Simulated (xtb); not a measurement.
# GFN2-xTB run of C2H6Si (SMILES CC[SiH])

Aim: the electronic atomisation energy of C2H6Si at GFN2-xTB, from 4 runs. 

Program for the calculation: xtb 6.7.1.

6 further runs of the same task are left out: 6 set aside as unsound or not needed.

## (1) Starting point

The species is C2H6Si (9 atoms), meant as a singlet with charge 0. As SMILES, `CC[SiH]`. The shape is that of a PBE0-D4/def2-TZVP optimisation. This is one conformer, not always the lowest.

Bond lengths: C1–C2 1.523 Å, C2–Si3 1.891 Å, C1–H4 1.094 Å, C1–H5 1.093 Å, C1–H6 1.092 Å, C2–H7 1.095 Å, C2–H8 1.111 Å, Si3–H9 1.532 Å. Some angles: C1–C2–Si3 121.0°, C1–C2–H7 111.7°, C1–C2–H8 109.8°, Si3–C2–H7 110.3°, Si3–C2–H8 97.9°, C2–C1–H4 112.0°, C2–C1–H5 111.1°, C2–C1–H6 111.0°, C2–Si3–H9 94.7°, H7–C2–H8 104.1°.

## (2) Energy and forces at GFN2-xTB

.CHRG

```
0
```

.UHF

```
0
```

mol.coord

```
$coord
     -1.121741427578      0.936548267365     -1.063348890327  c
      0.800110041167     -1.065427589064     -0.300277481203  c
      2.787535006435     -0.677844760903      2.643159930514  si
     -2.284489912060      0.327111592173     -2.660167465636  h
     -0.185193160213      2.689080275342     -1.626109330240  h
     -2.378031355229      1.391405345562      0.509281190587  h
      1.986102156982     -1.634235152576     -1.897851946962  h
     -0.194641790836     -2.830242816852      0.252089465025  h
      0.757969148587      0.775921546771      4.110721238898  h
$end
```

Command:

```sh
$ xtb mol.coord --grad --gfn 2 -P 1 | tee out.txt
```

The log of the run:

```text
* xtb version 6.7.1
   ID    Z sym.   atoms
    1    6 c      1, 2
    2   14 si     3
    3    1 h      4-9

           -------------------------------------------------
          |                Calculation Setup                |
           -------------------------------------------------

          program call               : xtb mol.coord --grad --gfn 2 -P 1
          coordinate file            : mol.coord
          omp threads                :                     1

           -------------------------------------------------
          |                 G F N 2 - x T B                 |
           -------------------------------------------------

      * Hamiltonian:
        H0-scaling (s, p, d)           1.850000    2.230000    2.230000
        zeta-weighting                 0.500000
      * Dispersion:
        s8                             2.700000
        a1                             0.520000
        a2                             5.000000
        s9                             5.000000
      * Repulsion:
        kExp                           1.500000    1.000000
        rExp                           1.000000
      * Coulomb:
        alpha                          2.000000
        third order                    shell-resolved
        anisotropic                    true
        a3                             3.000000
        a5                             4.000000
        cn-shift                       1.200000
        cn-exp                         4.000000
        max-rad                        5.000000

          ...................................................
          :                      SETUP                      :
          :.................................................:
          :  # basis functions                  24          :
          :  # atomic orbitals                  23          :
          :  # shells                           13          :
          :  # electrons                        18          :
          :  max. iterations                   250          :
          :  Hamiltonian                  GFN2-xTB          :
          :  restarted?                      false          :
          :  GBSA solvation                  false          :
          :  PC potential                    false          :
          :  electronic temp.          300.0000000     K    :
          :  accuracy                    1.0000000          :
          :  -> integral cutoff          0.2500000E+02      :
          :  -> integral neglect         0.1000000E-07      :
          :  -> SCF convergence          0.1000000E-05 Eh   :
          :  -> wf. convergence          0.1000000E-03 e    :
          :  Broyden damping             0.4000000          :
          :  net charge                          0          :
          :  unpaired electrons                  0          :
          ...................................................

 iter      E             dE          RMSdq      gap      omega  full diag
   1     -9.0782990 -0.907830E+01  0.855E+00    1.77       0.0  T
   2     -9.0973873 -0.190884E-01  0.584E+00    2.07       1.0  T
   3     -9.0967612  0.626087E-03  0.241E+00    2.09       1.0  T
   4     -9.1005658 -0.380453E-02  0.704E-01    2.28       1.0  T
   5     -9.1009283 -0.362490E-03  0.363E-01    2.35       1.0  T
   6     -9.1009658 -0.374943E-04  0.190E-01    2.34       1.0  T
   7     -9.1009772 -0.114634E-04  0.506E-02    2.34       1.0  T
   8     -9.1009757  0.154069E-05  0.378E-02    2.34       1.0  T
   9     -9.1009773 -0.158673E-05  0.171E-02    2.34       1.9  T
  10     -9.1009779 -0.666979E-06  0.186E-03    2.34      17.9  T
  11     -9.1009779 -0.244585E-08  0.133E-03    2.34      25.1  T
  12     -9.1009779 -0.356749E-08  0.201E-04    2.34     165.5  T
  13     -9.1009779 -0.695550E-10  0.874E-05    2.34     381.6  T

   *** convergence criteria satisfied after 13 iterations ***

         #    Occupation            Energy/Eh            Energy/eV
      -------------------------------------------------------------
         1        2.0000           -0.6495365             -17.6748
       ...           ...                  ...                  ...
         3        2.0000           -0.5321162             -14.4796
         4        2.0000           -0.4839554             -13.1691
         5        2.0000           -0.4680670             -12.7368
         6        2.0000           -0.4451374             -12.1128
         7        2.0000           -0.4256590             -11.5828
         8        2.0000           -0.3763985             -10.2423
         9        2.0000           -0.3184549              -8.6656 (HOMO)
        10                         -0.2325514              -6.3280 (LUMO)
        11                         -0.1737656              -4.7284
        12                         -0.0960122              -2.6126
        13                         -0.0591830              -1.6105
        14                         -0.0423327              -1.1519
       ...                                ...                  ...
        23                          0.5806923              15.8014
      -------------------------------------------------------------
                  HL-Gap            0.0859035 Eh            2.3376 eV
             Fermi-level           -0.2755032 Eh           -7.4968 eV

 SCC (total)                   0 d,  0 h,  0 min,  0.005 sec
 SCC setup                      ...        0 min,  0.000 sec (  1.670%)
 Dispersion                     ...        0 min,  0.000 sec (  0.883%)
 classical contributions        ...        0 min,  0.000 sec (  0.177%)
 integral evaluation            ...        0 min,  0.001 sec ( 12.035%)
 iterations                     ...        0 min,  0.003 sec ( 59.437%)
 molecular gradient             ...        0 min,  0.001 sec ( 23.899%)
 printout                       ...        0 min,  0.000 sec (  1.639%)

         :::::::::::::::::::::::::::::::::::::::::::::::::::::
         ::                     SUMMARY                     ::
         :::::::::::::::::::::::::::::::::::::::::::::::::::::
         :: total energy              -8.988790556051 Eh    ::
         :: gradient norm              0.029963193305 Eh/a0 ::
         :: HOMO-LUMO gap              2.337552166883 eV    ::
         ::.................................................::
         :: SCC energy                -9.100976870553 Eh    ::
         :: -> isotropic ES            0.003824050649 Eh    ::
         :: -> anisotropic ES          0.000074370527 Eh    ::
         :: -> anisotropic XC         -0.004820773838 Eh    ::
         :: -> dispersion             -0.004467166681 Eh    ::
         :: repulsion energy           0.112186314501 Eh    ::
         :: add. restraining           0.000000000000 Eh    ::
         :: total charge               0.000000000000 e     ::
         :::::::::::::::::::::::::::::::::::::::::::::::::::::

           -------------------------------------------------
          |                Property Printout                |
           -------------------------------------------------

    * Orbital Energies and Occupations

         #    Occupation            Energy/Eh            Energy/eV
      -------------------------------------------------------------
         1        2.0000           -0.6495365             -17.6748
         2        2.0000           -0.5807151             -15.8021
         3        2.0000           -0.5321162             -14.4796
         4        2.0000           -0.4839554             -13.1691
         5        2.0000           -0.4680670             -12.7368
         6        2.0000           -0.4451374             -12.1128
         7        2.0000           -0.4256590             -11.5828
         8        2.0000           -0.3763985             -10.2423
         9        2.0000           -0.3184549              -8.6656 (HOMO)
        10                         -0.2325514              -6.3280 (LUMO)
        11                         -0.1737656              -4.7284
        12                         -0.0960122              -2.6126
        13                         -0.0591830              -1.6105
        14                         -0.0423327              -1.1519
        15                         -0.0050733              -0.1381
        16                          0.1428550               3.8873
        17                          0.1676752               4.5627
        18                          0.1783872               4.8542
        19                          0.2063168               5.6142
        20                          0.2537647               6.9053
       ...                                ...                  ...
        23                          0.5806923              15.8014
      -------------------------------------------------------------
                  HL-Gap            0.0859035 Eh            2.3376 eV
             Fermi-level           -0.2755032 Eh           -7.4968 eV

     #   Z          covCN         q      C6AA      α(0)
     1   6          3.752    -0.083    22.139     6.710
     2   6          3.697    -0.142    23.428     6.924
     3  14          1.772     0.311   188.577    29.185
     4   1          0.924     0.016     2.799     2.617
     5   1          0.924     0.013     2.839     2.635
     6   1          0.924     0.024     2.677     2.559
     7   1          0.924    -0.008     3.199     2.797
     8   1          0.923    -0.007     3.188     2.792
     9   1          0.890    -0.123     6.469     3.980

 Mol. C6AA /au·bohr⁶  :       1150.205121
 Mol. C8AA /au·bohr⁸  :      41237.709444
 Mol. α(0) /au        :         60.198284

Wiberg/Mayer (AO) data.
largest (>0.10) Wiberg bond orders for each atom

 ---------------------------------------------------------------------------
     #   Z sym  total        # sym  WBO       # sym  WBO       # sym  WBO
 ---------------------------------------------------------------------------
     1   6      3.997 --     2      1.022     5      0.990     6      0.988
                             4      0.986
     2   6      3.954 --     1      1.022     7      0.988     8      0.971
                             3      0.944
     3  14      1.939 --     9      0.952     2      0.944
     4   1      1.000 --     1      0.986
     5   1      1.000 --     1      0.990
     6   1      0.999 --     1      0.988
     7   1      1.000 --     2      0.988
     8   1      1.000 --     2      0.971
     9   1      0.985 --     3      0.952
 ---------------------------------------------------------------------------

Topologies differ in total number of bonds
Writing topology from bond orders to xtbtopo.mol

molecular dipole:
                 x           y           z       tot (Debye)
 q only:        0.643      -0.125       0.407
   full:       -0.143      -0.012      -0.044       0.382
molecular quadrupole (traceless):
                xx          xy          yy          xz          yz          zz
 q only:        2.332      -0.790      -1.322       2.913      -1.480      -1.010
  q+dip:       -0.407       0.236       1.093      -1.806      -0.018      -0.686
   full:       -2.252       2.041       2.539      -1.881      -0.530      -0.287

           -------------------------------------------------
          | TOTAL ENERGY               -8.988790556051 Eh   |
          | GRADIENT NORM               0.029963193305 Eh/α |
          | HOMO-LUMO GAP               2.337552166883 eV   |
           -------------------------------------------------

------------------------------------------------------------------------
------------------------------------------------------------------------
 total:
 * wall-time:     0 d,  0 h,  0 min,  0.015 sec
 *  cpu-time:     0 d,  0 h,  0 min,  0.015 sec
 * ratio c/w:     0.999 speedup
 SCF:
 * wall-time:     0 d,  0 h,  0 min,  0.005 sec
 *  cpu-time:     0 d,  0 h,  0 min,  0.005 sec
 * ratio c/w:     1.000 speedup
```

Standard error:

```text
normal termination of xtb
```

Wall time 0.03 s (1 thread of Arm Neoverse N1, shared host).

## (3) The C atom: the energy at GFN2-xTB

xcontrol

```
$chrg 0
$spin 2
$end
```

in.coord

```
$coord angs
     0.0000000     0.0000000     0.0000000  C
$end
```

Run the same way, it converges to -1.79330 Eh (log not shown).

## (4) The H atom: a single-point energy at GFN2-xTB

.CHRG is that of step 2.

.UHF

```
1
```

geom.xyz

```xyz
1

H      0.00000000     0.00000000     0.00000000
```

Run the same way, it converges to -0.39348 Eh (log not shown).

## (5) The Si atom: the energy at GFN2-xTB

.CHRG is that of step 4.

.UHF

```
2
```

mol.coord

```
$coord
      0.000000000000      0.000000000000      0.000000000000  si
$end
```

Run the same way, it converges to -1.56961 Eh (log not shown).

## (6) What came out

At GFN2-xTB:

| quantity | value |
| --- | --- |
| molecule: total energy | -8.98879 Eh |
| molecule: dipole moment | 0.38 D |
| molecule: HOMO energy | -8.67 eV |
| molecule: LUMO energy | -6.33 eV |
| molecule: HOMO–LUMO gap | 2.34 eV |
| molecule: dispersion energy | -11.73 kJ/mol |
| molecule: largest force on an atom | 0.970 eV/Å |
| molecule: mean polarisability (D4 model) | 60.2 bohr³ |
| C atom: total energy | -1.79330 Eh |
| C atom: dipole moment | 0.00 D |
| C atom: HOMO energy (partly filled) | -12.88 eV |
| C atom: LUMO energy | -12.88 eV |
| C atom: mean polarisability (D4 model) | 12.3 bohr³ |
| H atom: total energy | -0.39348 Eh |
| H atom: dipole moment | 0.00 D |
| H atom: HOMO energy (partly filled) | -10.71 eV |
| H atom: mean polarisability (D4 model) | 5.0 bohr³ |
| Si atom: total energy | -1.56961 Eh |
| Si atom: dipole moment | 0.00 D |
| Si atom: HOMO energy (partly filled) | -4.84 eV |
| Si atom: LUMO energy | -4.84 eV |
| Si atom: mean polarisability (D4 model) | 38.9 bohr³ |
| electronic atomisation energy | 40.047 eV |

What this shows: The method runs without spin polarisation, so open shells lack the exchange term that lowers high spin: such energies come out too high. The largest force (molecule) is 0.97 eV/Å: the shape isn't a stationary point for this species at this level. Taking the molecule apart into free atoms costs 40.05 eV (924 kcal/mol), before zero-point energy and without spin-orbit coupling. Tight-binding and semi-empirical models aren't fitted to free atoms, so this value can be far from the true one.
